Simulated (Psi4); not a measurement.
# CHClGeNO (SMILES O=C=[N][GeH][Cl]): UCCSD/def2-SVP

Aim: the energy change on altering one bond length of CHClGeNO at UCCSD/def2-SVP, from 2 runs. 

Program for the calculation: Psi4 1.11.

### Step 1. The system as given

CHClGeNO has 6 atoms, charge 0, and is taken as a doublet. As SMILES, `O=C=[N][GeH][Cl]`. The coordinates come from a PBE0-D4/def2-TZVP relaxation. This is one conformer, not always the lowest.

Bond lengths: O1–C2 1.162 Å, C2–N3 1.206 Å, N3–Ge4 1.830 Å, Ge4–Cl5 2.157 Å, Ge4–H6 1.549 Å. Angles: O1–C2–N3 176.3°, C2–N3–Ge4 138.6°, N3–Ge4–Cl5 107.6°, N3–Ge4–H6 105.4°, Cl5–Ge4–H6 108.2°.

### Step 2. A single-point energy at UCCSD/def2-SVP

chclgeno.xyz reads:

```xyz
6
CHClGeNO
O      0.024100    -1.617100    -2.245100
C     -0.242900    -1.020000    -1.284700
N     -0.575200    -0.454300    -0.273000
Ge    -0.153300     1.067300     0.651100
Cl     1.946900     0.976200     1.132800
H     -0.957700     0.983900     1.972700
```

run_ase.py reads:

```python
import numpy as np
from ase.calculators.psi4 import Psi4
from ase.io import read

mol = read('chclgeno.xyz')
calc = Psi4(atoms=mol, method='ccsd', basis='def2-SVP', memory='1600MB', num_threads=1, charge=0, multiplicity=2, label='calc', reference='uhf')
calc.psi4.set_options({'puream': True, 'e_convergence': 1e-09, 'd_convergence': 1e-08, 'scf_type': 'pk', 'num_frozen_docc': 17, 'maxiter': 100})
mol.calc = calc

print(f'energy: {mol.get_potential_energy():.6f} eV')
```

On the command line:

```console
$ python run_ase.py
```

calc.dat:

```text
=> Loading Basis Set <=

    Name: DEF2-SVP
    Role: ORBITAL
    Keyword: BASIS

         ---------------------------------------------------------
                                   SCF
                              UHF Reference
                        1 Threads,   1525 MiB Core
         ---------------------------------------------------------

  ==> Geometry <==

    Molecular point group: c1
    Full point group: C1

    Geometry (in Angstrom), charge = 0, multiplicity = 2:

       Center              X                  Y                   Z               Mass
    ------------   -----------------  -----------------  -----------------  -----------------
         O           -0.273470076690    -2.075027558997    -2.472765936411    15.994914619570
         C           -0.540470076690    -1.477927558997    -1.512365936411    12.000000000000
         N           -0.872770076690    -0.912227558997    -0.500665936411    14.003074004430
         GE          -0.450870076690     0.609372441003     0.423434063589    73.921177761000
         CL           1.649329923310     0.518272441003     0.905134063589    34.968852682000
         H           -1.255270076690     0.525972441003     1.745034063589     1.007825032230

  Running in c1 symmetry.

  Rotational constants: A =      0.15558  B =      0.04943  C =      0.03831 [cm^-1]
  Rotational constants: A =   4664.24893  B =   1481.98410  C =   1148.53153 [MHz]
  Nuclear repulsion =  387.020344748944240

  Charge       = 0
  Multiplicity = 2
  Electrons    = 71
  Nalpha       = 36
  Nbeta        = 35

  ==> Algorithm <==

  SCF Algorithm Type is PK.
  DIIS enabled.
  MOM disabled.
  Fractional occupation disabled.
  Guess Type is SAD.
  Energy threshold   = 1.00e-09
  Density threshold  = 1.00e-08
  Integral threshold = 1.00e-12

  ==> Primary Basis <==

  Basis Set: DEF2-SVP
    Blend: DEF2-SVP
    Number of shells: 41
    Number of basis functions: 97
    Number of Cartesian functions: 104
    Spherical Harmonics?: true
    Max angular momentum: 2

  ==> Integral Setup <==

  Using in-core PK algorithm.
   Calculation information:
      Number of atoms:                   6
      Number of AO shells:              41
      Number of primitives:             89
      Number of atomic orbitals:       104
      Number of basis functions:        97

      Integral cutoff                 1.00e-12
      Number of threads:                 1

  Performing in-core PK
  Using 22595762 doubles for integral storage.
  We computed 285770 shell quartets total.
  Whereas there are 371091 unique shell quartets.

  ==> DiskJK: Disk-Based J/K Matrices <==

    J tasked:                  Yes
    K tasked:                  Yes
    wK tasked:                  No
    Memory [MiB]:             1144
    Schwarz Cutoff:          1E-12

  Minimum eigenvalue in the overlap matrix is 3.0858930065E-03.
  Reciprocal condition number of the overlap matrix is 7.4171173335E-04.
    Using symmetric orthogonalization.

  ==> Pre-Iterations <==

  SCF Guess: Superposition of Atomic Densities via on-the-fly atomic UHF (no occupation information).

   -------------------------
    Irrep   Nso     Nmo
   -------------------------
     A         97      97
   -------------------------
    Total      97      97
   -------------------------

  ==> Iterations <==

                        Total Energy        Delta E     RMS |[F,P]|

   @UHF iter SAD: -2697.41157093806942   -2.69741e+03   0.00000e+00
   @UHF iter   1: -2701.06702946271162   -3.65546e+00   2.15419e-02 DIIS/ADIIS
   @UHF iter   2: -2701.66431483413589   -5.97285e-01   1.68529e-02 DIIS/ADIIS
   @UHF iter   3: -2702.13101186629274   -4.66697e-01   9.47135e-04 DIIS/ADIIS
   @UHF iter   4: -2702.13641780220041   -5.40594e-03   2.11374e-04 DIIS/ADIIS
   @UHF iter   5: -2702.13719411531110   -7.76313e-04   1.00479e-04 DIIS/ADIIS
   @UHF iter   6: -2702.13733310429188   -1.38989e-04   4.70436e-05 DIIS
   @UHF iter   7: -2702.13736888169888   -3.57774e-05   2.16502e-05 DIIS
   @UHF iter   8: -2702.13737515711819   -6.27542e-06   8.46538e-06 DIIS
   @UHF iter   9: -2702.13737643385093   -1.27673e-06   3.90249e-06 DIIS
   @UHF iter  10: -2702.13737664288919   -2.09038e-07   1.95005e-06 DIIS
   @UHF iter  11: -2702.13737672376328   -8.08741e-08   9.11720e-07 DIIS
   @UHF iter  12: -2702.13737674603271   -2.22694e-08   4.36892e-07 DIIS
   @UHF iter  13: -2702.13737675166476   -5.63205e-09   2.36341e-07 DIIS
   @UHF iter  14: -2702.13737675357061   -1.90585e-09   1.23907e-07 DIIS
   @UHF iter  15: -2702.13737675410721   -5.36602e-10   6.50903e-08 DIIS
   @UHF iter  16: -2702.13737675423454   -1.27329e-10   3.94311e-08 DIIS
   @UHF iter  17: -2702.13737675428547   -5.09317e-11   2.10637e-08 DIIS
   @UHF iter  18: -2702.13737675429911   -1.36424e-11   9.11111e-09 DIIS
  Energy and wave function converged.

  ==> Post-Iterations <==

   @Spin Contamination Metric:   6.375147707E-03
   @S^2 Expected:                7.500000000E-01
   @S^2 Observed:                7.563751477E-01
   @S   Expected:                5.000000000E-01
   @S   Observed:                5.000000000E-01

    Orbital Energies [Eh]
    ---------------------

    Alpha Occupied:

       1A   -405.275393     2A   -104.796099     3A    -52.200277
       4A    -46.302449     5A    -46.300698     6A    -46.299922
       7A    -20.616770     8A    -15.593485     9A    -11.422316
[... 8 lines of this table left out ...]
      34A     -0.468929    35A     -0.451192    36A     -0.364445

    Alpha Virtual:

      37A      0.111776    38A      0.128315    39A      0.168468
      40A      0.195949    41A      0.238897    42A      0.272996
      43A      0.307459    44A      0.416966    45A      0.437656
[... 16 lines of this table left out ...]
      94A      3.703636    95A      3.793994    96A      3.840961
      97A      4.213831

    Beta Occupied:

       1A   -405.272756     2A   -104.794837     3A    -52.198441
       4A    -46.300357     5A    -46.299683     6A    -46.298687
       7A    -20.615300     8A    -15.592015     9A    -11.421973
[... 8 lines of this table left out ...]
      34A     -0.457691    35A     -0.449504

    Beta Virtual:

      36A     -0.001267    37A      0.134347    38A      0.155302
      39A      0.181719    40A      0.215164    41A      0.244387
      42A      0.287946    43A      0.313896    44A      0.428328
[... 17 lines of this table left out ...]
      96A      3.843151    97A      4.214792

    Final Occupation by Irrep:
              A
    DOCC [    35 ]
    SOCC [     1 ]
    NA   [    36 ]
    NB   [    35 ]

  @UHF Final Energy: -2702.13737675429911

   => Energetics <=

    Nuclear Repulsion Energy =            387.0203447489442397
    One-Electron Energy =               -4528.6557444038717222
    Two-Electron Energy =                1439.4980229006284844
    Total Energy =                      -2702.1373767542991118

  UHF NO Occupations:
  HONO-2 :   34  A 1.9994142
  HONO-1 :   35  A 1.9980783
  HONO-0 :   36  A 1.0000000
  LUNO+0 :   37  A 0.0019217
  LUNO+1 :   38  A 0.0005858
  LUNO+2 :   39  A 0.0004032
  LUNO+3 :   40  A 0.0000913

Computation Completed

Properties will be evaluated at   0.000000,   0.000000,   0.000000 [a0]

Properties computed using the SCF density matrix

 Multipole Moments:

 ------------------------------------------------------------------------------------
     Multipole            Electronic (a.u.)      Nuclear  (a.u.)        Total (a.u.)
 ------------------------------------------------------------------------------------

 L = 1.  Multiply by 2.5417464519 to convert [e a0] to [Debye]
 Dipole X            :         -2.1359330            1.5411181           -0.5948150
 Dipole Y            :          6.5443098           -5.7010329            0.8432769
 Dipole Z            :          3.5624436           -3.1724372            0.3900064
 Magnitude           :                                                    1.1031889

 ------------------------------------------------------------------------------------

	total time  =          3 seconds =       0.05 minutes
 MINTS: Wrapper to libmints.

   Calculation information:
      Number of threads:                 1
      Number of atoms:                   6
      Number of AO shells:              41
      Number of SO shells:              41
      Number of primitives:             89
      Number of atomic orbitals:       104
      Number of basis functions:        97

      Number of irreps:                  1
      Integral cutoff                 1.00e-12
      Number of functions per irrep: [  97 ]

 OEINTS: Overlap, kinetic, potential, dipole, and quadrupole integrals
         stored in file 35.

      Computing two-electron integrals...done
      Computed 8454268 non-zero two-electron integrals.
        Stored in file 33.

	Wfn Parameters:
	--------------------
	Wavefunction         = CCSD
	Number of irreps     = 1
	Number of MOs        = 97
	Number of active MOs = 80
	AO-Basis             = NONE
	Semicanonical        = false
	Reference            = UHF
	Print Level          = 1

	IRREP	# MOs	# FZDC	# DOCC	# SOCC	# VIRT	# FZVR
	-----	-----	------	------	------	------	------
	 A	   97	    17	    18	    1	    61	    0
	Transforming integrals...
	IWL integrals will be deleted.
	(OO|OO)...
	Presorting SO-basis two-electron integrals.
	Sorting File: SO Ints (nn|nn) nbuckets = 1
	Constructing frozen core operators
	Starting AA/AB first half-transformation.
	Sorting AA/AB half-transformed integrals.
	Starting BB first half-transformation.
	Sorting BB half-transformed integrals.
	First half integral transformation complete.
	Starting AA second half-transformation.
	Starting AB second half-transformation.
	Starting BB second half-transformation.
	Two-electron integral transformation complete.
	(OO|OV)...
	Starting AA second half-transformation.
	Starting AB second half-transformation.
	Starting BB second half-transformation.
	Two-electron integral transformation complete.
	(OO|VV)...
	Starting AA second half-transformation.
	Starting AB second half-transformation.
	Starting BB second half-transformation.
	Two-electron integral transformation complete.
	(OV|OO)...
	Starting AA/AB first half-transformation.
	Sorting AA/AB half-transformed integrals.
	Starting BB first half-transformation.
	Sorting BB half-transformed integrals.
	First half integral transformation complete.
	Starting AA second half-transformation.
	Starting AB second half-transformation.
	Starting BB second half-transformation.
	Two-electron integral transformation complete.
	(OV|OV)...
	Starting AA second half-transformation.
	Starting AB second half-transformation.
	Starting BB second half-transformation.
	Two-electron integral transformation complete.
	(OV|VV)...
	Starting AA second half-transformation.
	Starting AB second half-transformation.
	Starting BB second half-transformation.
	Two-electron integral transformation complete.
	(VV|OO)...
	Starting AA/AB first half-transformation.
	Sorting AA/AB half-transformed integrals.
	Starting BB first half-transformation.
	Sorting BB half-transformed integrals.
	First half integral transformation complete.
	Starting AA second half-transformation.
	Starting AB second half-transformation.
	Starting BB second half-transformation.
	Two-electron integral transformation complete.
	(VV|OV)...
	Starting AA second half-transformation.
	Starting AB second half-transformation.
	Starting BB second half-transformation.
	Two-electron integral transformation complete.
	(VV|VV)...
	Starting AA second half-transformation.
	Starting AB second half-transformation.
	Starting BB second half-transformation.
	Two-electron integral transformation complete.
	Frozen core energy     =  -2833.07467508539276

	Size of irrep 0 of <AB|CD> integrals:      3.349 (MW) /     26.791 (MB)
	Total:                                     3.349 (MW) /     26.791 (MB)

	Size of irrep 0 of <ab|cd> integrals:      3.576 (MW) /     28.607 (MB)
	Total:                                     3.576 (MW) /     28.607 (MB)

	Size of irrep 0 of <Ab|Cd> integrals:     14.304 (MW) /    114.428 (MB)
	Total:                                    14.304 (MW) /    114.428 (MB)

	Size of irrep 0 of <IA|BC> integrals:      4.313 (MW) /     34.501 (MB)
	Total:                                     4.313 (MW) /     34.501 (MB)

	Size of irrep 0 of <ia|bc> integrals:      4.290 (MW) /     34.319 (MB)
	Total:                                     4.290 (MW) /     34.319 (MB)

	Size of irrep 0 of <Ia|Bc> integrals:      4.455 (MW) /     35.642 (MB)
	Total:                                     4.455 (MW) /     35.642 (MB)

	Size of irrep 0 of <iA|bC> integrals:      4.153 (MW) /     33.221 (MB)
	Total:                                     4.153 (MW) /     33.221 (MB)

	Size of irrep 0 of tIjAb amplitudes:       1.293 (MW) /     10.348 (MB)
	Total:                                     1.293 (MW) /     10.348 (MB)

	Nuclear Rep. energy          =    387.02034474894424
	SCF energy                   =  -2702.13737675429911
	One-electron energy          =   -475.34180301847903
	Two-electron (AA) energy     =     52.45814556029961
	Two-electron (BB) energy     =     47.78699345799952
	Two-electron (AB) energy     =    119.01361758231697
	Two-electron energy          =    219.25875660061610
	Reference energy             =  -2702.13737675431139

	total time  =         12 seconds =       0.20 minutes
            **************************
            *                        *
            *        CCENERGY        *
            *                        *
            **************************

    Nuclear Rep. energy (wfn)     =  387.020344748944240
    SCF energy          (wfn)     = -2702.137376754299112
    Reference energy    (file100) = -2702.137376754311390

    Input parameters:
    -----------------
    Wave function   =     CCSD
    Reference wfn   =     UHF
    Brueckner       =     No
    Memory (Mbytes) =     1600.0
    Maxiter         =    100
    R_Convergence   =     1.0e-07
    E_Convergence   =     1.0e-09
    Restart         =     Yes
    DIIS            =     Yes
    AO Basis        =     NONE
    ABCD            =     NEW
    Cache Level     =     2
    Cache Type      =     LRU
    Print Level     =     1
    Num. of threads =     1
    # Amps to Print =     10
    Print MP2 Amps? =     No
    Analyze T2 Amps =     No
    Print Pair Ener =     No
    Local CC        =     No
    SCS-MP2         =     False
    SCSN-MP2        =     False
    SCS-CCSD        =     False

MP2 correlation energy -0.7929821872424114
                Solving CC Amplitude Equations
                ------------------------------
  Iter             Energy              RMS        T1Diag      D1Diag    New D1Diag    D2Diag
  ----     ---------------------    ---------   ----------  ----------  ----------   --------
     0        -0.792982187242411    0.000e+00    0.000000    0.000000    0.000000    0.000000
     1        -0.772828821108638    1.360e-01    0.017978    0.000000    0.000000    0.000000
     2        -0.797586362448517    4.403e-02    0.017301    0.000000    0.000000    0.000000
[... 16 lines of this table left out ...]
    19        -0.803175288654031    2.766e-08    0.022452    0.000000    0.000000    0.000000

    Iterations converged.

    Largest TIA Amplitudes:
             11   4        -0.0265679874
             10   4         0.0250633930
             11   2        -0.0249218851
             10   3        -0.0220120914
             10   2        -0.0174002981
             11   5         0.0165344059
             10   5         0.0154478245
             13   1        -0.0141547355
             13   0         0.0137079705
             11   0        -0.0129813289

    Largest Tia Amplitudes:
             14   0         0.0510632872
             10   5        -0.0335586155
             11   3        -0.0285183743
             10   1        -0.0201298356
             11   4        -0.0173543595
             11   6         0.0171380305
             12   0        -0.0159818929
             15   0         0.0158178763
             11   5         0.0130722903
             11   2         0.0128459117

    Largest TIJAB Amplitudes:
     17  15   4   2        -0.0110925179
     11  10   5   4        -0.0094568954
     17  15   5   4        -0.0089581218
     17  16   5   4        -0.0089352465
     11  10   4   2        -0.0087526624
     18  17   5   4        -0.0085611189
     11  10   4   3        -0.0085568714
     18  17   1   0        -0.0084172924
     16  14  24  22        -0.0081499575
     16  15  21  20        -0.0081206153

    Largest Tijab Amplitudes:
     17  16   5   3        -0.0143578785
     17  16   6   5        -0.0122856847
     14  13   1   0         0.0109087099
     11  10   5   3         0.0102921298
     17  15   5   3        -0.0095326678
     15  14  23  21         0.0091424147
     17  16   1   0         0.0088366668
     11  10   6   5         0.0087928243
     11  10  39  38        -0.0085392745
     15  14  25  23         0.0084132284

    Largest TIjAb Amplitudes:
     17  17   4   5        -0.0357315233
     11  10   4   5        -0.0253679970
     10  10   4   5         0.0207269557
     14  17   4   5         0.0207119284
     13  13   0   1        -0.0180805140
     12  12   1   2        -0.0179114367
     17  14   4   5         0.0173220423
     10  11   3   3        -0.0162243765
     15  17   2   5        -0.0161015105
     17  16   4   3        -0.0151825755

    SCF energy       (wfn)                    = -2702.137376754299112
    Reference energy (file100)                = -2702.137376754311390

    Opposite-spin MP2 correlation energy      =   -0.563643253793690
    Same-spin MP2 correlation energy          =   -0.229338933448722
    Singles MP2 correlation energy            =   -0.000000000000000
    MP2 correlation energy                    =   -0.792982187242411
      * MP2 total energy                      = -2702.930358941554005

    Opposite-spin CCSD correlation energy     =   -0.599858384394918
    Same-spin CCSD correlation energy         =   -0.203316904259113
    Singles CCSD correlation energy           =    0.000000000000000
    CCSD correlation energy                   =   -0.803175288654031
      * CCSD total energy                     = -2702.940552042965464
```

On the terminal:

```text
energy: -73550.758763 eV
```

It took 2 min on 1 thread of Intel Xeon Platinum 8259CL at 2.50GHz (Skylake/Cascade Lake), shared host; peak memory 0.68 GiB.

(Part 1 of 2 ends here.)
